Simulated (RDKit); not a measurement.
# SiH2BrOF (SMILES O[SiH](F)Br): levels of theory compared

Aim: a comparison of 3 runs (MMFF94, UFF, extended Hückel) of SiH2BrOF. Input form: a Python script.

The results are computed with RDKit 2026.09.1.

## Step 1: The molecule

SiH2BrOF has 6 atoms, charge 0, and is taken as a singlet. SMILES: `O[SiH](F)Br`. The shape is that of a GFN2-xTB optimisation. This is one conformer, not always the lowest.

Bond lengths: O1–Si2 1.600 Å, Si2–F3 1.599 Å, Si2–Br4 2.192 Å, O1–H5 0.954 Å, Si2–H6 1.432 Å. Angles: O1–Si2–F3 109.8°, O1–Si2–Br4 111.2°, F3–Si2–Br4 104.2°, O1–Si2–H6 107.3°, F3–Si2–H6 111.0°, Br4–Si2–H6 113.3°, Si2–O1–H5 125.9°.

## Step 2: A single-point energy at MMFF94 (run 1)

Input file mol.sdf:

```

     RDKit          3D

  6  5  0  0  0  0  0  0  0  0999 V2000
    0.6442    1.0780   -0.2855 O   0  0  0  0  0  0  0  0  0  0  0  0
    0.0704   -0.3230    0.2334 Si  0  0  2  0  0  4  0  0  0  0  0  0
    0.1813   -1.4177   -0.9262 F   0  0  0  0  0  0  0  0  0  0  0  0
   -2.0774   -0.1956    0.6509 Br  0  0  0  0  0  0  0  0  0  0  0  0
    0.3346    1.5623   -1.0474 H   0  0  0  0  0  0  0  0  0  0  0  0
    0.8468   -0.7040    1.3748 H   0  0  0  0  0  0  0  0  0  0  0  0
  2  1  1  0
  3  2  1  0
  4  2  1  0
  5  1  1  0
  2  6  1  1
M  END
$$$$
```

Input file run.py:

```python
# MMFF94 energy with RDKit
import json
import numpy as np
from rdkit import Chem
from rdkit.Chem import AllChem

molecule = Chem.MolFromMolFile("mol.sdf", removeHs=False)
symbols = [a.GetSymbol() for a in molecule.GetAtoms()]
start = molecule.GetConformer().GetPositions().copy()

props = AllChem.MMFFGetMoleculeProperties(molecule, mmffVariant="MMFF94")
ff = AllChem.MMFFGetMoleculeForceField(molecule, props)
e = ff.CalcEnergy()
g = np.array(ff.CalcGrad()).reshape(-1, 3)
print(f"MMFF94 energy {e:.5f} kcal/mol, gradient norm {np.linalg.norm(g):.4f} kcal/mol/angstrom")
print("atom  type  charge   gradient")
for i, a in enumerate(symbols):
    print(f"{a:<2}{i + 1:<3} {props.GetMMFFAtomType(i):4d} {props.GetMMFFPartialCharge(i):8.4f}  " + " ".join(f"{c:9.4f}" for c in g[i]))
names = ["Bond", "Angle", "StretchBend", "Oop", "Torsion", "VdW", "Ele"]
terms = []
for name in names:
    for other in names:
        getattr(props, f"SetMMFF{other}Term")(other == name)
    terms.append(AllChem.MMFFGetMoleculeForceField(molecule, props).CalcEnergy())
    print(f"{name:<12} {terms[-1]:11.5f} kcal/mol")
json.dump(dict(symbols=symbols, start=start.tolist(), energy=e, gradient=g.tolist(), charges_other=[props.GetMMFFPartialCharge(i) for i in range(len(symbols))], atom_types=[str(props.GetMMFFAtomType(i)) for i in range(len(symbols))], energy_term_names=names, energy_terms=terms), open("results.json", "w"))
```

Command:

```console
python run.py
```

What it wrote:

```text
MMFF94 energy -25.67768 kcal/mol, gradient norm 62.5868 kcal/mol/angstrom
atom  type  charge   gradient
O 1      6  -0.6974   -25.6812  -30.7351   -5.9366
Si2     19   1.2404    24.3270   26.1470    8.7783
F 3     11  -0.4110    -8.4841   -0.6302    3.2735
Br4     13  -0.3320     3.2791   -5.8846   -4.8063
H 5     21   0.4000    13.6851    2.5613   14.4313
H 6      5  -0.2000    -7.1260    8.5416  -15.7401
Bond             2.12067 kcal/mol
Angle            1.57916 kcal/mol
StretchBend     -0.52012 kcal/mol
Oop              0.00000 kcal/mol
Torsion          0.00168 kcal/mol
VdW             -0.03221 kcal/mol
Ele            -28.82686 kcal/mol
```

It took 0.16 s on 1 thread of Arm Neoverse V2, shared host.

## Step 3: The energy at UFF (run 2)

Input file mol.xyz:

```xyz
6

O      0.644220     1.078030    -0.285530
Si     0.070400    -0.323040     0.233400
F      0.181340    -1.417700    -0.926160
Br    -2.077390    -0.195600     0.650890
H      0.334590     1.562330    -1.047440
H      0.846840    -0.704020     1.374840
```

Input file ff.py:

```python
import json
import numpy as np
from rdkit import Chem
from rdkit.Chem import AllChem
from rdkit.Chem import rdDetermineBonds

mol = Chem.MolFromXYZFile("mol.xyz")
rdDetermineBonds.DetermineBonds(mol, charge=0)
print("perceived SMILES:", Chem.MolToSmiles(Chem.RemoveHs(mol)))
symbols = [a.GetSymbol() for a in mol.GetAtoms()]
start = mol.GetConformer().GetPositions().copy()

ff = AllChem.UFFGetMoleculeForceField(mol)
e = ff.CalcEnergy()
g = np.array(ff.CalcGrad()).reshape(-1, 3)
print(f"UFF energy {e:.5f} kcal/mol, gradient norm {np.linalg.norm(g):.4f} kcal/mol/angstrom")
json.dump(dict(symbols=symbols, start=start.tolist(), energy=e, gradient=g.tolist()), open("results.json", "w"))
```

Command:

```console
python ff.py
```

What it wrote:

```text
perceived SMILES: O[Si@H](F)Br
UFF energy 16.99097 kcal/mol, gradient norm 154.0715 kcal/mol/angstrom
```

Wall time 0.16 s (1 thread of Arm Neoverse V2, shared host).

## Step 4: Energy and one-electron properties at extended Hückel (run 3)

mol.xyz is that of step 3.

Input file ff.py:

```python
# eht eht with RDKit
import json
import numpy as np
from rdkit import Chem
from rdkit.Chem import AllChem
from rdkit.Chem import rdDetermineBonds
from rdkit.Chem import rdEHTTools

mol = Chem.MolFromXYZFile("mol.xyz")
symbols = [a.GetSymbol() for a in mol.GetAtoms()]
start = mol.GetConformer().GetPositions().copy()

ok, res = rdEHTTools.RunMol(mol, keepOverlapAndHamiltonianMatrices=True)
if not ok:
    raise RuntimeError("the extended Hueckel run failed")
eps = np.array(res.GetOrbitalEnergies())
nel = res.numElectrons
homo = (nel + 1) // 2 - 1
print(f"{res.numOrbitals} orbitals, {nel} valence electrons, sum of one-electron energies {res.totalEnergy:.4f} eV")
for i in range(max(0, homo - 8), min(len(eps), homo + 4)):
    print(f"{i + 1:4d} {eps[i]:10.4f} eV", "(HOMO)" if i == homo else "(LUMO)" if i == homo + 1 else "")
q = np.array(res.GetAtomicCharges())
print("Mulliken charges:", " ".join(f"{a}{i + 1}={c:+.3f}" for i, (a, c) in enumerate(zip(symbols, q))))
op = res.GetReducedOverlapPopulationMatrix()
pairs = [(k, i, op[i * (i + 1) // 2 + k]) for i in range(len(symbols)) for k in range(i) if abs(op[i * (i + 1) // 2 + k]) > 0.1]
print("reduced overlap populations above 0.1")
for k, i, p in pairs:
    print(f"  {symbols[k]}{k + 1}-{symbols[i]}{i + 1} {p:7.3f}")
json.dump(dict(symbols=symbols, start=start.tolist(), energy=res.totalEnergy * 23.060548, homo=eps[homo], lumo=eps[homo + 1] if homo + 1 < len(eps) else None, orbital_energies=eps.round(4).tolist(), charges_mulliken=q.tolist(), bond_orders=[[k + 1, i + 1, round(p, 4)] for k, i, p in pairs], nel=nel), open("results.json", "w"))
```

Command:

```console
python ff.py
```

What it wrote:

```text
!!! Warning !!! Distance between atoms 5 and 1 (0.954423 A) is suspicious.
18 orbitals, 26 valence electrons, sum of one-electron energies -512.8693 eV
   5   -18.2045 eV
   6   -18.1710 eV
   7   -17.3944 eV
   8   -15.7597 eV
   9   -15.0648 eV
  10   -14.8595 eV
  11   -13.6994 eV
  12   -13.1005 eV
  13   -13.0392 eV (HOMO)
  14     2.5559 eV (LUMO)
  15     8.6450 eV
  16    11.3782 eV
Mulliken charges: O1=-1.018 Si2=+1.872 F3=-0.704 Br4=-0.337 H5=+0.420 H6=-0.234
reduced overlap populations above 0.1
  O1-Si2   0.502
  Si2-F3   0.406
  Si2-Br4   0.726
  O1-H5   0.618
  Si2-H6   0.751
```

Wall time 0.16 s (1 thread of Arm Neoverse V2, shared host).

Atomic charges (e):

```csv
atom,Mulliken
O1,-1.018
Si2,+1.872
F3,-0.704
Br4,-0.337
H5,+0.420
H6,-0.234
```

## Step 5: All runs side by side

```csv
run,level,task,energy (Eh),largest force (eV/Å),wall time
1,MMFF94,energy,-0.040920,1.756,0.16 s
2,UFF,energy,0.027077,5.108,0.16 s
3,extended Hückel,properties,-18.847599,–,0.16 s
```

## Step 6: Results

| quantity | value |
| --- | --- |
| run 3: sum of orbital energies | -18.84760 Eh |
| run 3: HOMO energy | -13.04 eV |
| run 3: LUMO energy | 2.56 eV |
| run 3: HOMO–LUMO gap | 15.60 eV |

In words: Force-field and semi-empirical energies have zeros of their own, so their totals don't compare. All runs together took 0.48 s, the longest 0.16 s.
